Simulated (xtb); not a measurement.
# Al2H2OF2 (SMILES [F][Al]([F])[O][AlH2]) at 3 levels

Wanted: a comparison of 3 runs (GFN2-xTB, GFN0-xTB, GFN1-xTB) of Al2H2OF2. 

The results are computed with xtb 6.7.1.

2 further runs of the same task are left out: 2 set aside as unsound or not needed.

**1. The molecule**

Al2H2OF2 has 7 atoms, charge 0, and is taken as a singlet. As SMILES, `[F][Al]([F])[O][AlH2]`. Geometry: a GFN2-xTB relaxation, a rough one for these elements and not checked as a minimum.

Bond lengths: F1–Al2 1.638 Å, Al2–F3 1.638 Å, Al2–O4 1.675 Å, O4–Al5 1.679 Å, Al5–H6 1.531 Å, Al5–H7 1.531 Å. Angles: F1–Al2–F3 119.8°, F1–Al2–O4 120.1°, F3–Al2–O4 120.1°, Al2–O4–Al5 179.9°, O4–Al5–H6 117.5°, O4–Al5–H7 117.5°, H6–Al5–H7 125.0°.

**2. Energy and gradient at GFN2-xTB (run 1)**

mol.xyz reads:

```xyz
7

F      1.305350    -1.816990     1.756280
Al     0.604190    -1.497100     0.311130
F      0.501420    -2.673830    -0.823240
O     -0.010980     0.028170    -0.004620
Al    -0.627000     1.557110    -0.323470
H     -0.528020     2.605530     0.787340
H     -1.244950     1.797110    -1.703430
```

Command:

```
$ xtb --json --grad -- mol.xyz > mol.out 2> xtb.err
```

Output:

```text
* xtb version 6.7.1
[...]
          :  # basis functions                  34          :
[...]
          :  # electrons                        28          :
[...]
          :  Hamiltonian                  GFN2-xTB          :
[...]
          :  net charge                          0          :
          :  unpaired electrons                  0          :
[...]
   *** convergence criteria satisfied after 14 iterations ***
[...]
         ::                     SUMMARY                     ::
         :::::::::::::::::::::::::::::::::::::::::::::::::::::
         :: total energy             -16.985780041899 Eh    ::
         :: gradient norm              0.000273097171 Eh/a0 ::
         :: HOMO-LUMO gap              2.979748382494 eV    ::
         ::.................................................::
         :: SCC energy               -17.056823343988 Eh    ::
         :: -> isotropic ES            0.111005996001 Eh    ::
         :: -> anisotropic ES          0.008150292104 Eh    ::
         :: -> anisotropic XC         -0.010822087584 Eh    ::
         :: -> dispersion             -0.003241661818 Eh    ::
         :: repulsion energy           0.071043302090 Eh    ::
         :: add. restraining           0.000000000000 Eh    ::
         :: total charge              -0.000000000000 e     ::
         :::::::::::::::::::::::::::::::::::::::::::::::::::::
[...]
        14        2.0000           -0.4220692             -11.4851 (HOMO)
        15                         -0.3125654              -8.5053 (LUMO)
[...]
          | TOTAL ENERGY              -16.985780041899 Eh   |
          | GRADIENT NORM               0.000273097171 Eh/α |
          | HOMO-LUMO GAP               2.979748382494 eV   |
           -------------------------------------------------
[...]
```

Standard error:

```text
normal termination of xtb
```

It took 0.034 s on 1 thread of Intel Xeon Platinum 8488C (Sapphire Rapids), shared host.

**3. Energy and gradient at GFN0-xTB (run 2)**

geom.xyz reads:

```xyz
7
start
F      1.305350    -1.816990     1.756280
Al     0.604190    -1.497100     0.311130
F      0.501420    -2.673830    -0.823240
O     -0.010980     0.028170    -0.004620
Al    -0.627000     1.557110    -0.323470
H     -0.528020     2.605530     0.787340
H     -1.244950     1.797110    -1.703430
```

Command:

```
$ xtb geom.xyz --chrg 0 --gfn 0 --grad | tee run.log
```

Output:

```text
* xtb version 6.7.1
[...]
          :  # basis functions                  36          :
[...]
          :  # electrons                        28          :
[...]
 Zeroth order Hamiltonian       ...        0 min,  0.000 sec ( 13.316%)
[...]
         ::                     SUMMARY                     ::
         :::::::::::::::::::::::::::::::::::::::::::::::::::::
         :: total energy             -14.899502060606 Eh    ::
         :: gradient norm              0.025985020411 Eh/a0 ::
         :: HOMO-LUMO gap              5.054049930209 eV    ::
         ::.................................................::
         :: H0 energy                -14.823254065417 Eh    ::
         :: repulsion energy           0.071048334764 Eh    ::
         :: electrostat energy        -0.145904894000 Eh    ::
         :: -> Gsolv                   0.000000000000 Eh    ::
         ::    -> Gsasa                0.000000000000 Eh    ::
         ::    -> Gshift               0.000000000000 Eh    ::
         :: dispersion energy         -0.001391435954 Eh    ::
         :: short-range corr.         -0.000000000000 Eh    ::
         :: add. restraining           0.000000000000 Eh    ::
         :: total charge               0.000000000000 e     ::
         :::::::::::::::::::::::::::::::::::::::::::::::::::::
[...]
        14        2.0000           -0.4378889             -11.9156 (HOMO)
        15                         -0.2521560              -6.8615 (LUMO)
[...]
          | TOTAL ENERGY              -14.899502060606 Eh   |
          | GRADIENT NORM               0.025985020411 Eh/α |
          | HOMO-LUMO GAP               5.054049930209 eV   |
           -------------------------------------------------
[...]
```

Standard error:

```text
normal termination of xtb
```

Wall time 0.03 s (1 thread of Intel Xeon Platinum 8488C (Sapphire Rapids), shared host).

**4. Energy and forces at GFN1-xTB (run 3)**

mol.xyz reads:

```xyz
7

F      1.30535000    -1.81699000     1.75628000
Al     0.60419000    -1.49710000     0.31113000
F      0.50142000    -2.67383000    -0.82324000
O     -0.01098000     0.02817000    -0.00462000
Al    -0.62700000     1.55711000    -0.32347000
H     -0.52802000     2.60553000     0.78734000
H     -1.24495000     1.79711000    -1.70343000
```

Command:

```
$ xtb mol.xyz --gfn 1 --grad --json > xtb.out
```

Output:

```text
* xtb version 6.7.1
[...]
          :  # basis functions                  36          :
[...]
          :  # electrons                        28          :
[...]
          :  Hamiltonian                  GFN1-xTB          :
[...]
          :  net charge                          0          :
          :  unpaired electrons                  0          :
[...]
   *** convergence criteria satisfied after 10 iterations ***
[...]
         ::                     SUMMARY                     ::
         :::::::::::::::::::::::::::::::::::::::::::::::::::::
         :: total energy             -18.865285975385 Eh    ::
         :: gradient norm              0.023817759940 Eh/a0 ::
         :: HOMO-LUMO gap              3.746526986732 eV    ::
         ::.................................................::
         :: SCC energy               -18.916736653969 Eh    ::
         :: -> electrostatic           0.088768374326 Eh    ::
         :: repulsion energy           0.052985937568 Eh    ::
         :: dispersion energy         -0.001535258985 Eh    ::
         :: halogen bond corr.         0.000000000000 Eh    ::
         :: add. restraining           0.000000000000 Eh    ::
         :: total charge               0.000000000000 e     ::
         :::::::::::::::::::::::::::::::::::::::::::::::::::::
[...]
        14        2.0000           -0.4534173             -12.3381 (HOMO)
        15                         -0.3157350              -8.5916 (LUMO)
[...]
          | TOTAL ENERGY              -18.865285975385 Eh   |
          | GRADIENT NORM               0.023817759940 Eh/α |
          | HOMO-LUMO GAP               3.746526986732 eV   |
           -------------------------------------------------
[...]
```

Standard error:

```text
normal termination of xtb
```

It took 0.03 s on 1 thread of Intel Xeon Platinum 8488C (Sapphire Rapids), shared host.

**5. All runs side by side**

```
run     level  energy (Eh)  dipole moment (D)  HOMO energy (eV)  LUMO energy (eV)  wall time
  1  GFN2-xTB   -16.985780               1.74            -11.49             -8.51    0.034 s
  2  GFN0-xTB   -14.899502               0.88            -11.92             -6.86     0.03 s
  3  GFN1-xTB   -18.865286               2.13            -12.34             -8.59     0.03 s
```

**6. What came out**

```
                       quantity         value
            run 3: total energy  -18.86529 Eh
           run 3: dipole moment        2.13 D
             run 3: HOMO energy     -12.34 eV
             run 3: LUMO energy      -8.59 eV
           run 3: HOMO–LUMO gap       3.75 eV
       run 3: dispersion energy  -4.03 kJ/mol
run 3: largest force on an atom    0.980 eV/Å
```

What this shows: The dipole moment (its size) runs from 0.88 D (GFN0-xTB) to 2.13 D (GFN1-xTB). The HOMO–LUMO gap runs from 2.98 eV (GFN2-xTB) to 5.05 eV (GFN0-xTB). Force-field and semi-empirical energies have zeros of their own, so their totals don't compare. All runs together took 0.094 s, the longest 0.034 s.
